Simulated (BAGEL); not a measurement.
# C2H5Ge (SMILES C=[CH][GeH2]) at UHF/STO-3G (density fitting with qzvpp-jkfit)

Aim: the vertical doublet–quartet gap of C2H5Ge at UHF/STO-3G (density fitting with qzvpp-jkfit), from 2 runs. 

The calculation is run with BAGEL 1.2.2.

3 further runs of the same task are left out: 2 that didn't finish, 1 set aside as unsound or not needed.

## Step 1: Starting point

C2H5Ge: 8 atoms, total charge 0, spin state doublet. SMILES: `C=[CH][GeH2]`. Geometry: relaxed at PBE0-D4/def2-TZVP.

Bond lengths: C1–C2 1.334 Å, C2–Ge3 1.920 Å, C1–H4 1.086 Å, C1–H5 1.086 Å, C2–H6 1.088 Å, Ge3–H7 1.542 Å, Ge3–H8 1.541 Å. Angles: C1–C2–Ge3 123.7°, C1–C2–H6 118.9°, Ge3–C2–H6 117.3°, C2–C1–H4 121.8°, C2–C1–H5 122.0°, C2–Ge3–H7 111.3°, C2–Ge3–H8 112.6°, H4–C1–H5 116.2°, H7–Ge3–H8 112.0°.

## Step 2: A single-point energy at UHF/STO-3G (density fitting with qzvpp-jkfit)

calc.json reads:

```json
{ "bagel": [

{
  "title": "molecule",
  "basis": "sto-3g",
  "df_basis": "qzvpp-jkfit",
  "angstrom": true,
  "geometry": [
    { "atom": "C", "xyz": [      -0.562400,       1.104100,      -0.571700 ] },
    { "atom": "C", "xyz": [      -0.575500,       0.045900,       0.240700 ] },
    { "atom": "Ge", "xyz": [       0.997800,      -0.936200,       0.736800 ] },
    { "atom": "H", "xyz": [      -1.466900,       1.660800,      -0.800200 ] },
    { "atom": "H", "xyz": [       0.348900,       1.453200,      -1.048800 ] },
    { "atom": "H", "xyz": [      -1.514500,      -0.250800,       0.702400 ] },
    { "atom": "H", "xyz": [       2.146200,      -0.697600,      -0.264000 ] },
    { "atom": "H", "xyz": [       0.718400,      -2.436500,       0.948900 ] }
  ]
},

{
  "title": "uhf",
  "nopen": 1
},

{
  "title": "print",
  "file": "orbitals.molden",
  "orbitals": true
}

]}
```

Run with:

```sh
$ BAGEL_NUM_THREADS=1 BAGEL calc.json > calc.out
```

What it wrote:

```text
* using 1 threads per process

  ===============================================================
  ===============================================================

  *** Geometry ***

  { "atom" : "C", "xyz" : [     -1.062782,      2.086447,     -1.080356 ] },
  { "atom" : "C", "xyz" : [     -1.087537,      0.086738,      0.454857 ] },
  { "atom" : "Ge", "xyz" : [      1.885569,     -1.769162,      1.392350 ] },
  { "atom" : "H", "xyz" : [     -2.772039,      3.138457,     -1.512159 ] },
  { "atom" : "H", "xyz" : [      0.659325,      2.746150,     -1.981945 ] },
  { "atom" : "H", "xyz" : [     -2.861990,     -0.473943,      1.327344 ] },
  { "atom" : "H", "xyz" : [      4.055730,     -1.318273,     -0.498888 ] },
  { "atom" : "H", "xyz" : [      1.357579,     -4.604318,      1.793161 ] },

  Number of auxiliary basis functions:      506

  Since a DF basis is specified, we compute 2- and 3-index integrals:
    o Being stored without compression. Storage requirement is 0.004 GB

  Number of basis functions:       33
  Number of electrons      :       49

    * METHOD: MOLECULE                             0.20

  *** Open-shell HF ***

  === Nuclear Repulsion ===
   159.7792549113

      * DIIS with orbital gradients will be used.

  === UHF iteration (sto-3g) ===
      0      -2129.35765783          0.01084521           0.05
      1      -2129.38421732          0.00351612           0.05
      2      -2129.38835813          0.00124530           0.05
      3      -2129.39011378          0.00025576           0.05
      4      -2129.39096609          0.00022825           0.05
      5      -2129.39146846          0.00022629           0.05
      6      -2129.39233613          0.00022826           0.05
      7      -2129.39446752          0.00020779           0.05
      8      -2129.39576144          0.00040092           0.05
      9      -2129.39665810          0.00016264           0.05
     10      -2129.39769452          0.00002302           0.05
     11      -2129.39769424          0.00002272           0.05
     12      -2129.39770321          0.00000480           0.05
     13      -2129.39770360          0.00000136           0.05
     14      -2129.39770361          0.00000052           0.05
     15      -2129.39770361          0.00000010           0.05
     16      -2129.39770361          0.00000005           0.05
     17      -2129.39770361          0.00000001           0.05
     18      -2129.39770361          0.00000001           0.05
    * SCF iteration converged.

    * S^2 (UHF) is 1.0533

    * Permanent dipole moment:
           (   -0.085210,     0.004391,    -0.206162) a.u.

    * METHOD: UHF                                  1.09

    * METHOD: PRINT                                0.00

  ===============================================================
```

It took 1.4 s on 1 thread of Arm Neoverse V1, shared host; peak memory 0.083 GiB.

## Step 3: The quartet, same level

job.json reads:

```json
{ "bagel" : [

{
  "title" : "molecule",
  "basis" : "sto-3g",
  "df_basis" : "qzvpp-jkfit",
  "angstrom" : true,
  "geometry" : [
    { "atom" : "C", "xyz" : [      -0.562400,       1.104100,      -0.571700 ] },
    { "atom" : "C", "xyz" : [      -0.575500,       0.045900,       0.240700 ] },
    { "atom" : "Ge", "xyz" : [       0.997800,      -0.936200,       0.736800 ] },
    { "atom" : "H", "xyz" : [      -1.466900,       1.660800,      -0.800200 ] },
    { "atom" : "H", "xyz" : [       0.348900,       1.453200,      -1.048800 ] },
    { "atom" : "H", "xyz" : [      -1.514500,      -0.250800,       0.702400 ] },
    { "atom" : "H", "xyz" : [       2.146200,      -0.697600,      -0.264000 ] },
    { "atom" : "H", "xyz" : [       0.718400,      -2.436500,       0.948900 ] }
  ]
},

{ "title" : "uhf", "nopen" : 3 },

{ "title" : "print", "file" : "orbitals.molden", "orbitals" : true }

]}
```

Run with:

```sh
$ BAGEL_NUM_THREADS=1 BAGEL job.json > job.out
```

What it wrote:

```text
* using 1 threads per process

  ===============================================================
  ===============================================================

  *** Geometry ***

  { "atom" : "C", "xyz" : [     -1.062782,      2.086447,     -1.080356 ] },
  { "atom" : "C", "xyz" : [     -1.087537,      0.086738,      0.454857 ] },
  { "atom" : "Ge", "xyz" : [      1.885569,     -1.769162,      1.392350 ] },
  { "atom" : "H", "xyz" : [     -2.772039,      3.138457,     -1.512159 ] },
  { "atom" : "H", "xyz" : [      0.659325,      2.746150,     -1.981945 ] },
  { "atom" : "H", "xyz" : [     -2.861990,     -0.473943,      1.327344 ] },
  { "atom" : "H", "xyz" : [      4.055730,     -1.318273,     -0.498888 ] },
  { "atom" : "H", "xyz" : [      1.357579,     -4.604318,      1.793161 ] },

  Number of auxiliary basis functions:      506

  Since a DF basis is specified, we compute 2- and 3-index integrals:
    o Being stored without compression. Storage requirement is 0.004 GB

  Number of basis functions:       33
  Number of electrons      :       49

    * METHOD: MOLECULE                             0.20

  *** Open-shell HF ***

  === Nuclear Repulsion ===
   159.7792549113

      * DIIS with orbital gradients will be used.

  === UHF iteration (sto-3g) ===
      0      -2129.20467644          0.01150768           0.05
      1      -2129.23980044          0.00391369           0.05
      2      -2129.24471610          0.00156023           0.05
      3      -2129.24617426          0.00066533           0.05
      4      -2129.24652534          0.00031972           0.05
      5      -2129.24660072          0.00007319           0.05
      6      -2129.24660466          0.00002697           0.05
      7      -2129.24660578          0.00001288           0.05
      8      -2129.24660611          0.00000290           0.05
      9      -2129.24660612          0.00000140           0.05
     10      -2129.24660613          0.00000035           0.05
     11      -2129.24660613          0.00000019           0.05
     12      -2129.24660613          0.00000007           0.05
     13      -2129.24660613          0.00000003           0.05
     14      -2129.24660613          0.00000001           0.05
     15      -2129.24660613          0.00000000           0.05
    * SCF iteration converged.

    * S^2 (UHF) is 3.7716

    * Permanent dipole moment:
           (   -0.041619,    -0.012305,    -0.141445) a.u.

    * METHOD: UHF                                  0.92

    * METHOD: PRINT                                0.00

  ===============================================================
```

Run time: 1.2 s. Hardware: 1 thread of Arm Neoverse V1, shared host; peak memory 0.083 GiB.

## Step 4: Results

At UHF/STO-3G (density fitting with qzvpp-jkfit):

| quantity | value |
| --- | --- |
| doublet: total energy | -2129.39770 Eh |
| doublet: dipole moment | 0.57 D |
| doublet: ⟨S²⟩ | 1.053 |
| quartet: total energy | -2129.24661 Eh |
| quartet: dipole moment | 0.38 D |
| quartet: ⟨S²⟩ | 3.772 |
| vertical energy of the quartet above the doublet | 4.112 eV |

At this shape the quartet lies 4.11 eV (95 kcal/mol) above the doublet. In a minimal basis such a difference can be off by several eV, whatever the method. ⟨S²⟩ (doublet) is 1.05 where a pure doublet has 0.75: the reference is spin-contaminated.
